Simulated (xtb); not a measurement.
# [CrCl4]2− ([CrCl4]2-) at GFN1-xTB

Aim: the electrostatic solvation energy at fixed shape (ddCOSMO, phenol) of [CrCl4]2− ([CrCl4]2-) at GFN1-xTB, from 2 runs. 

The calculation is run with xtb 6.7.1.

4 further runs of the same task are left out: 2 that didn't finish, 2 set aside as unsound or not needed.

## 1. The system as given

The species is [CrCl4]2− (5 atoms), meant as a quintet with charge -2. As SMILES, `[Cl][Cr-2]([Cl])([Cl])[Cl]`. Geometry: a GFN2-xTB relaxation, a rough one for these elements and not checked as a minimum.

Bond lengths: Cr1–Cl2 2.311 Å, Cr1–Cl3 2.312 Å, Cr1–Cl4 2.312 Å, Cr1–Cl5 2.312 Å. Angles: Cl2–Cr1–Cl3 90.0°, Cl2–Cr1–Cl4 180.0°, Cl2–Cr1–Cl5 90.0°, Cl3–Cr1–Cl4 90.0°, Cl3–Cr1–Cl5 180.0°, Cl4–Cr1–Cl5 90.0°.

## 2. Energy and gradient at GFN1-xTB

xtb.inp

```
$chrg -2
$spin 4
$end
```

coord

```
$coord
     -0.000604712360     -0.000094486306     -0.000151178090  cr
      1.278777668534     -2.191893331953      3.554858299340  cl
      3.779754605431      2.189795735955     -0.008239205903  cl
     -1.277851702733      2.192384660746     -3.555727573357  cl
     -3.780056961611     -2.190192578441      0.009278555272  cl
$end
```

The run is started by

```console
xtb coord --grad --input xtb.inp --gfn 1 --json | tee run.log
```

Log:

```text
* xtb version 6.7.1
   ID    Z sym.   atoms
    1   24 cr     1
    2   17 cl     2-5

           -------------------------------------------------
          |                Calculation Setup                |
           -------------------------------------------------

          program call               : xtb coord --grad --input xtb.inp --gfn 1 --json
          coordinate file            : coord
          omp threads                :                     1

           -------------------------------------------------
          |                 G F N 1 - x T B                 |
           -------------------------------------------------

      * Hamiltonian:
        H0-scaling (s, p, d)           1.850000    2.250000    2.000000
        zeta-weighting                 0.000000
      * Dispersion:
        s8                             2.400000
        a1                             0.630000
        a2                             5.000000
        s9                             0.000000
      * Repulsion:
        kExp                           1.500000
        rExp                           1.000000
      * Coulomb:
        alpha                          2.000000
        third order                    atomic
        anisotropic                    false
      * Halogen bond correction:
        rad-scale                      1.300000
        damping                        0.440000

          ...................................................
          :                      SETUP                      :
          :.................................................:
          :  # basis functions                  50          :
          :  # atomic orbitals                  45          :
          :  # shells                           15          :
          :  # electrons                        36          :
          :  # halogen bonds                     0          :
          :  max. iterations                   250          :
          :  Hamiltonian                  GFN1-xTB          :
          :  restarted?                      false          :
          :  GBSA solvation                  false          :
          :  PC potential                    false          :
          :  electronic temp.          300.0000000     K    :
          :  accuracy                    1.0000000          :
          :  -> integral cutoff          0.2500000E+02      :
          :  -> integral neglect         0.1000000E-07      :
          :  -> SCF convergence          0.1000000E-05 Eh   :
          :  -> wf. convergence          0.2000000E-04 e    :
          :  Broyden damping             0.4000000          :
          :  net charge                         -2          :
          :  unpaired electrons                  4          :
          ...................................................

 iter      E             dE          RMSdq      gap      omega  full diag
   1    -19.3788345 -0.193788E+02  0.918E+00    1.51       0.0  T
   2    -19.4346244 -0.557899E-01  0.567E+00    1.77       1.0  T
   3    -19.4281152  0.650920E-02  0.202E+00    1.62       1.0  T
   4    -19.4404967 -0.123815E-01  0.166E-01    1.72       1.0  T
   5    -19.4406019 -0.105128E-03  0.107E-01    1.72       1.0  T
   6    -19.4406592 -0.573672E-04  0.183E-02    1.72       2.4  T
   7    -19.4406611 -0.184439E-05  0.438E-04    1.71     102.2  T
   8    -19.4406611 -0.756380E-09  0.244E-04    1.71     183.0  T
   9    -19.4406611 -0.351751E-09  0.790E-07    1.71   56636.3  T
  10    -19.4406611  0.106581E-13  0.125E-06    1.71   35808.5  T

   *** convergence criteria satisfied after 10 iterations ***

         #    Occupation            Energy/Eh            Energy/eV
      -------------------------------------------------------------
         1        2.0000           -0.5977386             -16.2653
       ...           ...                  ...                  ...
        14        2.0000           -0.1860871              -5.0637
        15        2.0000           -0.1860843              -5.0636
        16        2.0000           -0.1828323              -4.9751
        17        1.0000           -0.0788624              -2.1460
        18        1.0000           -0.0738970              -2.0108
        19        1.0000           -0.0738889              -2.0106
        20        1.0000           -0.0686926              -1.8692 (HOMO)
        21                         -0.0056995              -0.1551 (LUMO)
        22                          0.1769304               4.8145
        23                          0.2458384               6.6896
        24                          0.2771348               7.5412
        25                          0.2771375               7.5413
       ...                                ...                  ...
        45                          0.7615115              20.7218
      -------------------------------------------------------------
                  HL-Gap            0.0629930 Eh            1.7141 eV
             Fermi-level           -0.0840217 Eh           -2.2863 eV

 SCC (total)                   0 d,  0 h,  0 min,  0.008 sec
 SCC setup                      ...        0 min,  0.000 sec (  0.629%)
 Dispersion                     ...        0 min,  0.000 sec (  0.246%)
 classical contributions        ...        0 min,  0.000 sec (  0.054%)
 integral evaluation            ...        0 min,  0.002 sec ( 23.609%)
 iterations                     ...        0 min,  0.003 sec ( 38.640%)
 molecular gradient             ...        0 min,  0.003 sec ( 34.633%)
 printout                       ...        0 min,  0.000 sec (  2.083%)

         :::::::::::::::::::::::::::::::::::::::::::::::::::::
         ::                     SUMMARY                     ::
         :::::::::::::::::::::::::::::::::::::::::::::::::::::
         :: total energy             -19.436723064981 Eh    ::
         :: gradient norm              0.011831589118 Eh/a0 ::
         :: HOMO-LUMO gap              1.714127085802 eV    ::
         ::.................................................::
         :: SCC energy               -19.440661078450 Eh    ::
         :: -> electrostatic           0.302433528998 Eh    ::
         :: repulsion energy           0.007244524724 Eh    ::
         :: dispersion energy         -0.003306511255 Eh    ::
         :: halogen bond corr.         0.000000000000 Eh    ::
         :: add. restraining           0.000000000000 Eh    ::
         :: total charge              -2.000000000000 e     ::
         :::::::::::::::::::::::::::::::::::::::::::::::::::::

           -------------------------------------------------
          |                Property Printout                |
           -------------------------------------------------

    * Orbital Energies and Occupations

         #    Occupation            Energy/Eh            Energy/eV
      -------------------------------------------------------------
         1        2.0000           -0.5977386             -16.2653
       ...           ...                  ...                  ...
         8        2.0000           -0.2177684              -5.9258
         9        2.0000           -0.2119907              -5.7686
        10        2.0000           -0.1984866              -5.4011
        11        2.0000           -0.1984821              -5.4010
        12        2.0000           -0.1964588              -5.3459
        13        2.0000           -0.1935411              -5.2665
        14        2.0000           -0.1860871              -5.0637
        15        2.0000           -0.1860843              -5.0636
        16        2.0000           -0.1828323              -4.9751
        17        1.0000           -0.0788624              -2.1460
        18        1.0000           -0.0738970              -2.0108
        19        1.0000           -0.0738889              -2.0106
        20        1.0000           -0.0686926              -1.8692 (HOMO)
        21                         -0.0056995              -0.1551 (LUMO)
        22                          0.1769304               4.8145
        23                          0.2458384               6.6896
        24                          0.2771348               7.5412
        25                          0.2771375               7.5413
        26                          0.2782054               7.5704
        27                          0.2792866               7.5998
        28                          0.2799976               7.6191
        29                          0.2800091               7.6194
        30                          0.2804724               7.6320
        31                          0.2804837               7.6324
       ...                                ...                  ...
        45                          0.7615115              20.7218
      -------------------------------------------------------------
                  HL-Gap            0.0629930 Eh            1.7141 eV
             Fermi-level           -0.0840217 Eh           -2.2863 eV

  Mulliken/CM5 charges         n(s)   n(p)   n(d)
     1      0.41867  0.59125   0.354  0.822  4.405
     2     -0.60459 -0.64776   1.905  5.708 -0.009
     3     -0.60476 -0.64788   1.905  5.708 -0.009
     4     -0.60465 -0.64780   1.905  5.708 -0.009
     5     -0.60466 -0.64782   1.905  5.708 -0.009

Wiberg/Mayer (AO) data.
largest (>0.10) Wiberg bond orders for each atom

 ---------------------------------------------------------------------------
     #   Z sym  total        # sym  WBO       # sym  WBO       # sym  WBO
 ---------------------------------------------------------------------------
     1  24      2.623 --     2      0.656     4      0.656     5      0.656
                             3      0.656
     2  17      0.690 --     1      0.656
     3  17      0.690 --     1      0.656
     4  17      0.690 --     1      0.656
     5  17      0.690 --     1      0.656
 ---------------------------------------------------------------------------

Topologies differ in total number of bonds
Writing topology from bond orders to xtbtopo.mol

 dipole moment from electron density (au)
     X       Y       Z
  -0.0011  -0.0004  -0.0000  total (Debye):    0.003

           -------------------------------------------------
          | TOTAL ENERGY              -19.436723064981 Eh   |
          | GRADIENT NORM               0.011831589118 Eh/α |
          | HOMO-LUMO GAP               1.714127085802 eV   |
           -------------------------------------------------

------------------------------------------------------------------------
------------------------------------------------------------------------
 total:
 * wall-time:     0 d,  0 h,  0 min,  0.013 sec
 *  cpu-time:     0 d,  0 h,  0 min,  0.013 sec
 * ratio c/w:     1.000 speedup
 SCF:
 * wall-time:     0 d,  0 h,  0 min,  0.008 sec
 *  cpu-time:     0 d,  0 h,  0 min,  0.008 sec
 * ratio c/w:     1.000 speedup
```

Standard error:

```text
normal termination of xtb
```

Wall time 0.021 s (1 thread of Arm Neoverse V2, shared host).

(Continued in part 2 of 2.)
